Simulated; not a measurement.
# TaSeS: further runs on a relaxed guess

The task, for TaSeS: see whether it has a gap, which orbitals make up the states near it and how charge is shared, tighten the relaxation and test it by its phonons.

Method: DFT PBE, scalar-relativistic, plane waves, PAW.

2 further runs of the same task are left out: 1 that didn't finish, 1 set aside as unsound or not needed.

## (1) The system as given

The structure is trigonal, space group P3m1 (No. 156). The conventional cell has a = 3.406 Å, b = 3.406 Å, c = 30.535 Å, α = 90.00°, β = 90.00°, γ = 120.00°. Around Ta (site symmetry 3m) lie 3 S at 2.48 Å and 3 Se at 2.62 Å. Se (site symmetry 3m) has 3 Ta at 2.62 Å as nearest neighbours. S (site symmetry 3m) has 3 Ta at 2.48 Å as nearest neighbours.

Coordinates:

```cif
data_structure
_symmetry_space_group_name_H-M 'P3m1'
_symmetry_Int_Tables_number 156
_cell_length_a 3.4065
_cell_length_b 3.4065
_cell_length_c 30.5351
_cell_angle_alpha 90.000
_cell_angle_beta 90.000
_cell_angle_gamma 120.000
_cell_volume 306.86
loop_
_atom_site_label
_atom_site_type_symbol
_atom_site_symmetry_multiplicity
_atom_site_Wyckoff_symbol
_atom_site_fract_x
_atom_site_fract_y
_atom_site_fract_z
_atom_site_occupancy
Ta1 Ta 1 c 0.66667 0.33333 0.29138 1
Se1 Se 1 a 0.00000 0.00000 0.34788 1
S1 S 1 a 0.00000 0.00000 0.24201 1
```

It is the end of an earlier relaxation with the same method, from a generated guess; it is a trial structure. At a tolerance of 0.05 Å it has layer group p3m1 (No. 69); it has 3.35 Å²/atom, an uncorrected energy of -0.94 eV/atom over the elements.

It is a sheet, periodic along a and b, with vacuum along c; volumes and pressures of the box carry no meaning, and space groups named for it are those of the box.

## (2) Bands, states and charges

input.yaml

```yaml
crystal:
  lattice:
    - [3.4064747224, 0.0, 0.0]
    - [-1.7032373612, 2.950093647, 0.0]
    - [0.0, 0.0, 30.5351176]
  atoms:
    - { symbol: Ta, position: [0.6666666667, 0.3333333333, 0.2913826083] }
    - { symbol: Se, position: [0.0, 0.0, 0.3478827966] }
    - { symbol: S, position: [0.0, 0.0, 0.2420149738] }
  periodic: [true, true, false]
basis:
  ecutwfc: 420
kpoints:
  mp_grid: { grid: [18, 18, 1] }
  band_path:
    path:
      - [0.0, 0.0, 0.0]
      - [0.5, 0.0, 0.0]
      - [0.33333333, 0.33333333, 0.0]
      - [0.0, 0.0, 0.0]
    npoints: 14
hamiltonian:
  xc: pbe
scf:
  occupations: { method: gaussian, width: 0.1 }
  n_extra_bands: 7
output:
  forces: true
  stress: true
  eigenvalues: true
  populations: true
  dos: { projected: true, de: 0.02, nscf_kmesh: { grid: [22, 22, 1] } }
  bader: true
  write_density: true
  write_potential: true
  elf: true
  volumetric_format: npy
```

The run is started by

```sh
$ dft run input.yaml --threads 1 --pin off --max-ram 2048MiB --backend cpu --events-out ev --progress --plain --runs-dir out
```

The log of the run:

```text
Warning: RAYON_NUM_THREADS=1 ignored (pool sized by the plan → 1); use --threads N
scf.n_extra_bands = 7 over 18 filled bands (N_el = 35.0): the run solves 25 bands
Engine: dft, aarch64-unknown-linux-gnu
Pseudopotentials: kind: paw
Pseudopotential: Ta, paw, valence charge 13, recommended cutoff 420 eV (normal), Ta.paw
Pseudopotential: Se, paw, valence charge 16, recommended cutoff 420 eV (normal), Se.paw
Pseudopotential: S, paw, valence charge 6, recommended cutoff 420 eV (normal), S.paw
Functional definition: PBE
  parameter kappa = 0.804
  parameter beta = 0.06672455060314922
  exchange = pbe_x(kappa = kappa, mu = beta*pi^2/3)
  correlation = pbe_c(beta = beta)
Crystal: 3 atoms, lattice volume = 306.860 Å³
Basis set: ecut = 420 eV, 5983 PW (Γ), exchange–correlation on 48×48×432 points (8 copies of the dense FFT grid, shifted against one another)
Bands: 25, of which v1, the nominal top of the filled ones, is band 18 counted from 1 (17 counted from 0)
Symmetry: 6 space group operations
Space group: P3m1 (ITA 156), of the structure as read, at distance tolerance 6.7e-5 Å
k-points: 37 of 324 (time reversal used)
Non-local potential: Ta, projectors of the file, l = 0: 3, l = 1: 2, l = 2: 2, l = 3: 1
Non-local potential: Se, projectors of the file, l = 0: 2, l = 1: 2, l = 2: 3, l = 3: 1
Non-local potential: S, projectors of the file, l = 0: 2, l = 1: 2, l = 2: 2
PAW form: soft (Blöchl's): semilocal exchange-correlation on the pseudo side does not see the compensation charge
PAW one-centre angular grid: Ta, 590 points (default); XC on 64 Gauss nodes
PAW one-centre angular grid: Se, 590 points (default); XC on 64 Gauss nodes
PAW one-centre angular grid: S, 110 points (default); XC on 64 Gauss nodes
Initial density: superposition of atomic densities (neutral atoms: chi_scale 0, normalization atom), corrected by the library's trained network
Initial wavefunctions: pseudopotential atomic-orbital guess
Functional: x = pbe(κ = 0.804, μ = 0.2195149727645171), c = pbe(β = 0.06672455060314922)
SCF iter   1: F=—  HF=-16306.219430 eV  |F-HF|=—  |Δ(HF+E_count)|=         —  Δρ=2.45e-3  dr2=1.82e-1  ethr=1.77e-3  ⟨swp⟩=13.6  Hψ=7276  notcnv=0
preconditioner: auto → LDOS  [metal: Δε(μ)=0.010 eV  Ē_g=9.776 eV  σ=0.100 eV  W_gap=0.06  n_scr=18 (ndim 8)  ℏωp=8.7 eV  f_vac=0.771  D(μ)=2.75/eV (n_scr^D=12)  β→1.0]
SCF iter   2: F=—  HF=-16306.219177 eV  |F-HF|=—  |Δ(HF+E_count)|=   2.53e-4  Δρ=1.79e-3  dr2=4.06e-2  ethr=5.20e-4  ⟨swp⟩=2.9  Hψ=1712  notcnv=0  defer=95
SCF iter   3: F=—  HF=-16306.212372 eV  |F-HF|=—  |Δ(HF+E_count)|=   6.80e-3  Δρ=4.63e-4  dr2=4.69e-3  ethr=1.16e-4  ⟨swp⟩=3.0  Hψ=1517  notcnv=0  defer=95
SCF iter   4: F=—  HF=-16306.212313 eV  |F-HF|=—  |Δ(HF+E_count)|=   5.96e-5  Δρ=1.41e-4  dr2=4.01e-4  ethr=1.34e-5  ⟨swp⟩=2.5  Hψ=1198  notcnv=0  defer=95
SCF iter   5: F=—  HF=-16306.212330 eV  |F-HF|=—  |Δ(HF+E_count)|=   1.66e-5  Δρ=4.10e-5  dr2=6.51e-6  ethr=1.15e-6  ⟨swp⟩=2.9  Hψ=1368  notcnv=0  defer=95
SCF iter   6: F=—  HF=-16306.212296 eV  |F-HF|=—  |Δ(HF+E_count)|=   3.31e-5  Δρ=1.37e-5  dr2=4.61e-7  ethr=1.86e-8  ⟨swp⟩=3.5  Hψ=1858  notcnv=0  defer=95
SCF iter   7: F=—  HF=-16306.212298 eV  |F-HF|=—  |Δ(HF+E_count)|=   1.23e-6  Δρ=5.13e-6  dr2=1.25e-7  ethr=2.86e-10  ⟨swp⟩=30.9  Hψ=11068  notcnv=0
SCF iter   8: F=-16306.212298 eV  HF=-16306.212298 eV  |F-HF|=5.84e-8  |Δ(HF+E_count)|=   1.99e-7  Δρ=1.57e-6  dr2=6.88e-9  ethr=2.86e-10  ⟨swp⟩=17.8  Hψ=8212  notcnv=0
SCF 1 converged in 8 iterations: F = -16306.212298 eV  dr2 = 6.88e-9
NSCF: frozen V_eff on 43 k-points
NSCF: frozen V_eff on 52 k-points
WARN: The input density's exchange-correlation potential varies sharply where the density is thin. Do not read a vacuum level from v_tot or v_xc, or from such a field of the output density. On a cell that repeats whose density bears no net charge and no dipole along the vacuum's axis use v_es (v_loc + v_h of the components); under efield.dipole_correction with no amplitude use v_es + v_field, which holds any external_charges[].barrier, or the levels of the report's work_function block, which leave it out; under a non-zero efield.amplitude the vacuum is tilted and has no level; on a cell that repeats and bears such a dipole with no correction it is tilted too, and efield.dipole_correction with no amplitude gives each side of its ramp a level where efield: is served; in a cell that repeats whose density bears a net charge (total_charge, or a fill off its count) it is curved and has none; of a slab under crystal.periodic whose density bears no net charge use v_es, which has a level on each side, short of where the two are joined; of another it falls or rises all the way out and has none; of a slab beside external_charges read slab_vacuum_level instead, which it has where they leave it neutral. The grid or the basis barely resolves most such structure, and the values can differ between equally converged runs; as a rule a tighter scf.convergence.dr2_threshold does not remove it. Where the density itself ripples (under the LDA too) a higher basis.ecutwfc lessens it. The files hold the spikes' plane waves up to the density's cutoff. Files: v_tot and the like, and their columns of v_z.tsv (output.write_potential); v_xc and the like, and their columns of v_comp_z.tsv (output.write_potential_components); where files of the output density stand in their place, no point of their own thin density is over the threshold below, and this is of outcome.potential() and, of a run that writes arrays (npy), the arrays of these names. Measured: with its Gaussian average of σ = 0.25 Å subtracted twice, the exchange-correlation potential is over 0.1 eV at 49 of the grid points where the equally averaged density (valence and model cores) is under 1e-3 e/Å³, and 0.124 eV at the most among them, at an averaged density of 5.0e-9 e/Å³. See output.write_potential in the manual, Limitations
SCF converged after 8 iterations
Free energy (F): -16306.212298 eV
Harris-Foulkes:  -16306.212298 eV  (|F-HF|=5.84e-8)
Internal energy: -16306.198665 eV  (E = F + TS)
E sigma→0 (E₀):  -16306.205482 eV
Entropy (-TS):   -0.013633 eV (-4.544 meV/atom)
Fermi energy:    -5.599028 eV
--- Per-component energies (eV) ---
  E_band       = -1097.339267
  E_kinetic    = 590.992856
  E_local      = -70806.183948  (includes V_loc(G=0)·N_el)
  E_nonlocal   = -553.300218
  E_hartree    = 34979.929419
  E_xc         = -419.957702
  E_vxc        = -389.861241  (∫ρ·V_xc dr)
  E_paw        = -10908.034198  (= ΣΔE_a)
  E_vpaw       = 101.155305  (= ΣTr[D̂ρ^β])
  E_aug_tail   = -0.000426  (compensation charges beyond the density's cutoff)
  E_ewald      = 30810.355552
  E_smearing   = -0.013633  (= −TS)
  E_closure    = -0.000000  (closes the sum)
  Σ components = -16306.212298   (vs F -16306.212298, Δ=0.00e0)
--- Forces (eV/Å), atoms counted from 1 ---
  atom   1  Ta    -0.00000000    -0.00000000    -0.00497314
  atom   2  Se     0.00000000    -0.00000000     0.00357891
  atom   3  S      0.00000000    -0.00000000     0.00137784
  max |Σ_I F_I| component: 1.64e-5 eV/Å
--- 2D stress c σ (N/m, compression-positive) ---
        0.011797       0.000000       0.000000
        0.000000       0.011797       0.000000
        0.000000       0.000000       0.000000
  P = ½ c Tr σ = 0.0118 N/m
--- Band table (eV; the first three rows and the last of 37) ---
  k-point 0: bands = ["-73.6881", "-52.6671", "-52.6671", "-52.6358", "-52.6358", "-52.6231", "-40.1867", "-40.1012", "-40.1012", "-19.6381", "-18.2885", "-11.1013", "-8.0737", "-8.0737", "-7.2434", "-6.5209", "-6.5209", "-4.6789", "-2.4215", "-2.4215", "-2.2946", "-2.2946", "-1.3620 (-1.3620°)", "-0.3701", "-0.1120"]
  k-point 1: bands = ["-73.6878", "-52.6671", "-52.6670", "-52.6359", "-52.6358", "-52.6231", "-40.1853", "-40.1085", "-40.1029", "-19.5979", "-18.2734", "-11.0500", "-8.2164", "-8.0512", "-7.3039", "-6.5788", "-6.5498", "-4.7180", "-2.5127", "-2.3821", "-2.3569", "-2.3058", "-1.1431 (-1.1431°)", "-0.2970", "-0.0376"]
  k-point 2: bands = ["-73.6869", "-52.6671", "-52.6667", "-52.6359", "-52.6359", "-52.6230", "-40.1813", "-40.1294", "-40.1077", "-19.4800", "-18.2291", "-10.9013", "-8.5706", "-7.9958", "-7.5303", "-6.7206", "-6.6150", "-4.8535", "-2.7388", "-2.4460", "-2.4334", "-2.0823", "-0.6769 (-0.6772°)", "-0.0812", "0.2003"]
  k-point 36: bands = ["-73.6770", "-52.6656", "-52.6653", "-52.6367", "-52.6364", "-52.6216", "-40.2803", "-40.2508", "-40.1337", "-17.8318", "-17.5644", "-10.4001", "-10.2437", "-9.4274", "-9.0487", "-8.3702", "-7.3432", "-4.9884", "-3.4358", "-1.6527", "-1.2496", "-0.1554", "0.9081", "1.2152", "3.4212"]
  ° read free of the cell's end (the report's vacuum.weakly_bound_levels)
--- Löwdin populations: 3 sites ---
  site symbol       q [e]
     0     Ta     12.4315
     1     Se     16.1640
     2      S      6.2014
  spilling = 0.005804 (of n_electrons = 35.000000)
--- Bader charges: 3 sites ---
  site symbol  charge [e]  shift [e]
     0     Ta      1.6558     0.0052
     1     Se     -0.7424     0.0026
     2      S     -0.9134     0.0027
  estimated error of the sums over rays = 8.2e-4 e
```

It took 3.4 min on 1 thread of Arm Neoverse N1, shared host; peak memory 0.66 GiB.

Site by site:

```csv
atom,Löwdin electrons,Bader charge (e),Bader volume (Å³)
Ta1,12.43,+1.66,13.8
Se2,16.16,-0.74,29.0
S3,6.20,-0.91,26.4
```

The Löwdin counts miss 0.20 of the 35 electrons, which the atomic orbitals do not span, so they are no charges.

From bands.tsv, the levels nearest the Fermi level at the path's corners, in eV from the Fermi level:

| point | band 14 | band 15 | band 16 | band 17 | band 18 | band 19 | band 20 | band 21 |
| --- | --- | --- | --- | --- | --- | --- | --- | --- |
| Γ | -2.48 | -1.64 | -0.92 | -0.92 | 0.92 | 3.18 | 3.18 | 3.30 |
| M | -3.73 | -2.86 | -1.56 | -1.03 | -0.32 | 3.29 | 3.58 | 4.12 |
| K | -3.83 | -3.45 | -2.77 | -1.74 | 0.61 | 2.16 | 3.95 | 4.35 |
| Γ | -2.48 | -1.64 | -0.92 | -0.92 | 0.92 | 3.18 | 3.18 | 3.30 |

Counts of states by energy window (eV from the Fermi level), total and by projection:

```csv
from,to,total,Ta 5d,Se 4p,S 3p
-5,-4,2.39,0.60,0.71,0.82
-4,-3,2.24,0.52,0.64,0.87
-3,-2,2.81,0.79,0.75,1.19
-2,-1,3.26,0.59,1.67,0.88
-1,0,1.24,0.75,0.22,0.20
0,1,1.01,0.74,0.08,0.14
1,2,0.00,0.00,0.00,0.00
2,3,1.71,1.08,0.36,0.13
3,4,3.61,2.40,0.42,0.47
4,5,2.41,1.21,0.40,0.43
```

The solved bands begin to run out at 5.5 eV, so nothing above is shown.

A further 23 or so states lie below the table's range.

Density in a lattice plane of the grid's cell (edges 3.41 and 30.54 Å, at 0.000 of the third edge), which holds Se and S.

Ten even steps from '0' (0.00 e/Å³) to '9' (39.98 e/Å³):
```
000000
000000
000000
000000
000000
000000
000000
000000
000000
000000
000000
000000
900000
000000
000000
000000
000000
000000
000000
000000
```
Columns run along the first of these edges and rows up along the second, over one cell in 6 and 20 even steps from the bottom left corner. Atoms in the plane (fractional): Se at (1.00, 0.35), S at (1.00, 0.24).

ELF in the same plane.

Ten even steps from '0' (0.00) to '9' (0.88):
```
000000
000000
000000
000000
000000
000000
000000
000000
000000
000000
000000
982028
177177
221212
087178
993039
000000
000000
000000
000000
```
Columns run along the first of these edges and rows up along the second, over one cell in 6 and 20 even steps from the bottom left corner. Atoms in the plane (fractional): Se at (1.00, 0.35), S at (1.00, 0.24).

Both are smooth fields of the valence electrons: close to the nuclei they are not physical.

The highest ELF values outside the cores: 0.94 beside S, off the lines to its neighbours, 0.8 Å from S; 0.89 beside Se, off the lines to its neighbours, 1.0 Å from Se; 0.87 on the S–Ta line, 0.8 Å from S.

## (3) Variant: ecutwfc 500 eV, eigensolver.kind davidson

input.yaml

```yaml
crystal:
  lattice:
    - [3.4064747224, 0.0, 0.0]
    - [-1.7032373612, 2.950093647, 0.0]
    - [0.0, 0.0, 30.5351176]
  atoms:
    - { symbol: Ta, position: [0.6666666667, 0.3333333333, 0.2913826083] }
    - { symbol: Se, position: [0.0, 0.0, 0.3478827966] }
    - { symbol: S, position: [0.0, 0.0, 0.2420149738] }
  periodic: [true, true, false]
basis:
  ecutwfc: "500 eV"
kpoints:
  mp_grid: { grid: [18, 18, 1] }
hamiltonian:
  xc: pbe
scf:
  occupations: { method: gaussian, width: 0.1 }
  eigensolver: { kind: davidson }
output:
  forces: true
  eigenvalues: true
  stress: true
```

The run is started by

```sh
$ dft run input.yaml --threads 1 --pin off --max-ram 2048MiB --backend cpu --events-out ev --progress --plain --runs-dir out
```

The log of the run, shortened:

```text
Warning: RAYON_NUM_THREADS=1 ignored (pool sized by the plan → 1); use --threads N
[...]
Pseudopotentials: kind: paw
Pseudopotential: Ta, paw, valence charge 13, recommended cutoff 420 eV (normal), Ta.paw
Pseudopotential: Se, paw, valence charge 16, recommended cutoff 420 eV (normal), Se.paw
Pseudopotential: S, paw, valence charge 6, recommended cutoff 420 eV (normal), S.paw
Functional definition: PBE
[...]
Crystal: 3 atoms, lattice volume = 306.860 Å³
[...]
Fermi energy:    -5.598866 eV
[...]
--- Forces (eV/Å), atoms counted from 1 ---
  atom   1  Ta    -0.00000000    -0.00000000    -0.00470115
  atom   2  Se     0.00000000    -0.00000000     0.00306776
  atom   3  S      0.00000000    -0.00000000     0.00162747
[...]
--- 2D stress c σ (N/m, compression-positive) ---
        0.010439       0.000000       0.000000
        0.000000       0.010439       0.000000
        0.000000       0.000000       0.000000
  P = ½ c Tr σ = 0.0104 N/m
--- Band table (eV; the first three rows and the last of 37) ---
[... band rows left out ...]
[...]
```

Run time: 73 s. Hardware: 1 thread of Arm Neoverse N1, shared host; peak memory 0.58 GiB.

```csv
run,ending,energy change,gap (eV),force (eV/Å),cycles,time
step 2,converged,0,0.00,0.00,8,3.4 min
variant,converged,-0.4 meV/atom,0.00,0.00,8,73 s
```

Changing the cutoff and solver leaves the energy as it was (-0.4 meV/atom).

(Part 1 of 3 ends here.)
